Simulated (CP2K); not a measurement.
# C2H5BO (SMILES B1CCO1): BLYP-D3(BJ)/DZVP-MOLOPT-SR-GTH (core potential)

What is the vertical singlet–triplet gap of C2H5BO at BLYP-D3(BJ)/DZVP-MOLOPT-SR-GTH (core potential)? 

Program for the calculation: CP2K 2026.2.

3 further runs of the same task are left out: 3 set aside as unsound or not needed.

### Step 1. The structure to begin with

The species is C2H5BO (9 atoms), meant as a singlet with charge 0. SMILES: `B1CCO1`. The shape is that of a PBE0-D4/def2-TZVP optimisation.

Bond lengths: B1–C2 1.580 Å, C2–C3 1.533 Å, B1–O4 1.364 Å, C3–O4 1.455 Å, B1–H5 1.195 Å, C2–H6 1.091 Å, C2–H7 1.091 Å, C3–H8 1.092 Å, C3–H9 1.092 Å. Some angles: B1–C2–C3 80.2°, C2–B1–O4 95.4°, C2–C3–O4 93.7°, B1–O4–C3 90.7°, B1–C2–H6 117.4°, B1–C2–H7 117.4°, C3–C2–H6 115.4°, C3–C2–H7 115.4°, C2–B1–H5 139.9°, O4–B1–H5 124.7°.

### Step 2. The energy at BLYP-D3(BJ)/DZVP-MOLOPT-SR-GTH (core potential)

File mol.inp:

```
&GLOBAL
    PROJECT mol
    RUN_TYPE ENERGY
    PRINT_LEVEL MEDIUM
&END GLOBAL

&FORCE_EVAL
    METHOD Quickstep
    &DFT
        BASIS_SET_FILE_NAME BASIS_MOLOPT
        POTENTIAL_FILE_NAME GTH_POTENTIALS
        CHARGE 0
        MULTIPLICITY 1
        &QS
            METHOD GPW
            EPS_DEFAULT 1.0E-10
        &END QS
        &MGRID
            CUTOFF 400
            REL_CUTOFF 50
            NGRIDS 4
        &END MGRID
        &POISSON
            PERIODIC NONE
            POISSON_SOLVER MULTIPOLE
        &END POISSON
        &SCF
            SCF_GUESS ATOMIC
            EPS_SCF 1.0E-06
            MAX_SCF 100
            ADDED_MOS 10
            &DIAGONALIZATION
                ALGORITHM STANDARD
            &END DIAGONALIZATION
            &MIXING
                METHOD BROYDEN_MIXING
                ALPHA 0.3
                NBUFFER 8
            &END MIXING
        &END SCF
        # functional
        &XC
            &XC_FUNCTIONAL BLYP
            &END XC_FUNCTIONAL
            &VDW_POTENTIAL
                POTENTIAL_TYPE PAIR_POTENTIAL
                &PAIR_POTENTIAL
                    TYPE DFTD3(BJ)
                    PARAMETER_FILE_NAME dftd3.dat
                    REFERENCE_FUNCTIONAL BLYP
                    R_CUTOFF 15
                &END PAIR_POTENTIAL
            &END VDW_POTENTIAL
        &END XC
        &PRINT
            &MOMENTS
                PERIODIC F
                REFERENCE COM
                MAX_MOMENT 1
            &END MOMENTS
            &MO ON
                ENERGIES T
                OCCUPATION_NUMBERS T
                NDIGITS 6
                &EACH
                    QS_SCF 0
                &END EACH
                ADD_LAST NUMERIC
            &END MO
            &HIRSHFELD OFF
            &END HIRSHFELD
        &END PRINT
    &END DFT
    &SUBSYS
        # vacuum box
        &CELL
            ABC [angstrom] 9.5 10 10.6
            PERIODIC NONE
        &END CELL
        &COORD
            UNIT bohr
            B     -0.7608037     0.5701304    -2.0446837
            C      0.9562014     1.1659610     0.3231432
            C     -0.1863270    -1.3598469     1.1672838
            O     -1.6720297    -1.6601244    -1.1266547
            H     -1.3171391     1.4603803    -4.0430690
            H      0.4465423     2.7949049     1.4781438
            H      2.9974836     1.1604808     0.0396842
            H     -1.4316565    -1.2874704     2.8104007
            H      1.1349695    -2.9319101     1.3634374
        &END COORD
        &TOPOLOGY
            &CENTER_COORDINATES
            &END CENTER_COORDINATES
        &END TOPOLOGY
        &KIND B
            BASIS_SET DZVP-MOLOPT-SR-GTH-q3
            POTENTIAL GTH-BLYP-q3
        &END KIND
        &KIND C
            BASIS_SET DZVP-MOLOPT-SR-GTH-q4
            POTENTIAL GTH-BLYP-q4
        &END KIND
        &KIND O
            BASIS_SET DZVP-MOLOPT-SR-GTH-q6
            POTENTIAL GTH-BLYP-q6
        &END KIND
        &KIND H
            BASIS_SET DZVP-MOLOPT-SR-GTH-q1
            POTENTIAL GTH-BLYP-q1
        &END KIND
    &END SUBSYS
&END FORCE_EVAL
```

The run is started by

```sh
OMP_NUM_THREADS=1 cp2k.psmp -i mol.inp > mol.out 2>&1
```

What it wrote:

```text
CP2K| version string:                                       CP2K version 2026.2
[...]
 GLOBAL| Method name                                                        CP2K
[...]
 GLOBAL| Run type                                                         ENERGY
[...]
 DFT| Spin restricted Kohn-Sham (RKS) calculation                            RKS
 DFT| Multiplicity                                                             1
[...]
 DFT| Charge                                                                   0
[...]
 FUNCTIONAL| BECKE88:
 FUNCTIONAL| LYP:
[...]
 QS| Method:                                                                 GPW
[...]
 QS| Density cutoff [a.u.]:                                                200.0
[...]
 QS| Relative density cutoff [a.u.]:                                        25.0
[...]
                             - Atoms:                                          9
[...]
                             - Spherical basis functions:                     77
[...]
 Number of electrons:                                                         22
[...]
     1 NoMix/Diag. 0.30E+00    0.7     1.27039477       -32.3736882698 -3.24E+01
[...]
    21 Broy./Diag. 0.30E+00    1.0     0.00000051       -33.1219414222 -5.84E-06
  *** SCF run converged in    21 steps ***
[...]
  Overlap energy of the core charge distribution:               0.00000424177602
  Self energy of the core charge distribution:                -81.46086340086993
  Core Hamiltonian energy:                                     24.99630443956031
  Hartree energy:                                              33.15933778296564
  Exchange-correlation energy:                                 -9.80586129108848
  Dispersion energy:                                           -0.01086319456527
  Total energy:                                               -33.12194142222172
[...]
                     Mulliken Population Analysis
 #  Atom  Element  Kind  Atomic population                           Net charge
       1     B        1          2.920529                              0.079471
       2     C        2          4.207941                             -0.207941
       3     C        2          4.032890                             -0.032890
       4     O        3          6.164320                             -0.164320
       5     H        4          0.944820                              0.055180
       6     H        4          0.938051                              0.061949
       7     H        4          0.937895                              0.062105
       8     H        4          0.926826                              0.073174
       9     H        4          0.926726                              0.073274
 # Total charge                             22.000000                  0.000000
[...]
  Dipole moment [Debye]
    X=  0.1029220E+01 Y=  0.5275320E+00 Z=  0.1216850E+01  Total=      1.6787814
 ENERGY| Total FORCE_EVAL ( QS ) energy [hartree]            -33.121941422221724
[...]
```

Wall time 22 s (1 thread of Arm Neoverse V1, shared host); peak memory 1.4 GiB.

### Step 3. The triplet, same level

File molecule.xyz:

```xyz
9

B     -0.402600     0.301700    -1.082000
C      0.506000     0.617000     0.171000
C     -0.098600    -0.719600     0.617700
O     -0.884800    -0.878500    -0.596200
H     -0.697000     0.772800    -2.139500
H      0.236300     1.479000     0.782200
H      1.586200     0.614100     0.021000
H     -0.757600    -0.681300     1.487200
H      0.600600    -1.551500     0.721500
```

File gas.inp:

```
&GLOBAL
    PROJECT_NAME gas
    RUN_TYPE ENERGY
    PRINT_LEVEL MEDIUM
&END GLOBAL
&FORCE_EVAL
    METHOD QUICKSTEP
    &DFT
        BASIS_SET_FILE_NAME BASIS_MOLOPT
        POTENTIAL_FILE_NAME GTH_POTENTIALS
        MULTIPLICITY 3
        UKS T
        &QS
            METHOD GPW
            EPS_DEFAULT 1.0E-10
        &END QS
        &MGRID
            CUTOFF 400
            REL_CUTOFF 50
            NGRIDS 4
        &END MGRID
        &POISSON
            PERIODIC NONE
            POISSON_SOLVER MULTIPOLE
        &END POISSON
        &SCF
            SCF_GUESS ATOMIC
            EPS_SCF 1.0E-05
            MAX_SCF 40
            &OT
                MINIMIZER DIIS
                PRECONDITIONER FULL_ALL
            &END OT
            &OUTER_SCF
                EPS_SCF 1.0E-05
                MAX_SCF 2
            &END OUTER_SCF
        &END SCF
        &XC
            &XC_FUNCTIONAL BLYP
            &END XC_FUNCTIONAL
            &VDW_POTENTIAL
                POTENTIAL_TYPE PAIR_POTENTIAL
                &PAIR_POTENTIAL
                    TYPE DFTD3(BJ)
                    PARAMETER_FILE_NAME dftd3.dat
                    REFERENCE_FUNCTIONAL BLYP
                    R_CUTOFF 15
                &END PAIR_POTENTIAL
            &END VDW_POTENTIAL
        &END XC
        &PRINT
            &MOMENTS
                PERIODIC F
                REFERENCE COM
                MAX_MOMENT 1
            &END MOMENTS
            &MO_CUBES
                NLUMO 2
                NHOMO -1
                WRITE_CUBE F
            &END MO_CUBES
            &HIRSHFELD OFF
            &END HIRSHFELD
        &END PRINT
    &END DFT
    &SUBSYS
        &CELL
            ABC 9.5 10 10.6
            PERIODIC NONE
        &END CELL
        &TOPOLOGY
            COORD_FILE_NAME molecule.xyz
            COORD_FILE_FORMAT XYZ
            &CENTER_COORDINATES
            &END CENTER_COORDINATES
        &END TOPOLOGY
        &KIND B
            BASIS_SET DZVP-MOLOPT-SR-GTH-q3
            POTENTIAL GTH-BLYP-q3
        &END KIND
        &KIND C
            BASIS_SET DZVP-MOLOPT-SR-GTH-q4
            POTENTIAL GTH-BLYP-q4
        &END KIND
        &KIND O
            BASIS_SET DZVP-MOLOPT-SR-GTH-q6
            POTENTIAL GTH-BLYP-q6
        &END KIND
        &KIND H
            BASIS_SET DZVP-MOLOPT-SR-GTH-q1
            POTENTIAL GTH-BLYP-q1
        &END KIND
    &END SUBSYS
&END FORCE_EVAL
```

The run is started by

```sh
OMP_NUM_THREADS=1 cp2k.psmp -i gas.inp > gas.out 2>&1
```

What it wrote, shortened:

```text
CP2K| version string:                                       CP2K version 2026.2
[...]
 GLOBAL| Method name                                                        CP2K
[...]
 GLOBAL| Run type                                                         ENERGY
[...]
 DFT| Spin unrestricted (spin-polarized) Kohn-Sham calculation               UKS
 DFT| Multiplicity                                                             3
[...]
 DFT| Charge                                                                   0
[...]
 FUNCTIONAL| BECKE88:
 FUNCTIONAL| LYP:
[...]
 QS| Method:                                                                 GPW
[...]
 QS| Density cutoff [a.u.]:                                                200.0
[...]
 QS| Relative density cutoff [a.u.]:                                        25.0
[...]
                             - Atoms:                                          9
[...]
                             - Spherical basis functions:                     77
[...]
 Number of electrons:                                                         12
[...]
     1 OT DIIS     0.15E+00    1.5     0.11983785       -30.3079504706 -3.03E+01
[...]
     5 OT DIIS     0.15E+00    1.7     0.00000697       -32.9160372605 -8.72E-08
  *** SCF run converged in     5 steps ***
[...]
  Overlap energy of the core charge distribution:               0.00000424177449
  Self energy of the core charge distribution:                -81.46086340086993
  Core Hamiltonian energy:                                     25.09546265711982
  Hartree energy:                                              33.23060218232628
  Exchange-correlation energy:                                 -9.77037974632777
  Dispersion energy:                                           -0.01086319452902
  Total energy:                                               -32.91603726050613
[...]
                     Mulliken Population Analysis
 #  Atom  Element  Kind  Atomic population (alpha,beta) Net charge  Spin moment
       1     B        1         2.075457     1.068839    -0.144296     1.006617
       2     C        2         2.264084     1.855518    -0.119602     0.408566
       3     C        2         2.007593     1.999557    -0.007150     0.008035
[...]
  Dipole moment [Debye]
    X=  0.1518208E+01 Y=  0.2304128E+00 Z=  0.2416520E+01  Total=      2.8631474
[...]
 HOMO - LUMO gap [eV] :    0.415912
 ENERGY| Total FORCE_EVAL ( QS ) energy [hartree]            -32.916037260506130
[...]
```

Wall time 82 s (1 thread of Arm Neoverse V1, shared host); peak memory 1 GiB.

### Step 4. Results

At BLYP-D3(BJ)/DZVP-MOLOPT-SR-GTH (core potential):

| quantity | value |
| --- | --- |
| singlet: total energy | -33.12194 Eh |
| singlet: dipole moment | 1.68 D |
| singlet: HOMO energy | -6.78 eV |
| singlet: LUMO energy | -0.74 eV |
| singlet: HOMO–LUMO gap | 6.04 eV |
| singlet: dispersion energy | -28.52 kJ/mol |
| triplet: total energy | -32.91604 Eh |
| triplet: dipole moment | 2.86 D |
| triplet: HOMO energy (highest over α and β) | -1.33 eV |
| triplet: dispersion energy | -28.52 kJ/mol |
| triplet: ⟨S²⟩ | 2.004 |
| vertical energy of the triplet above the singlet | 5.603 eV |

What this shows: At this shape the triplet lies 5.60 eV (129 kcal/mol) above the singlet.
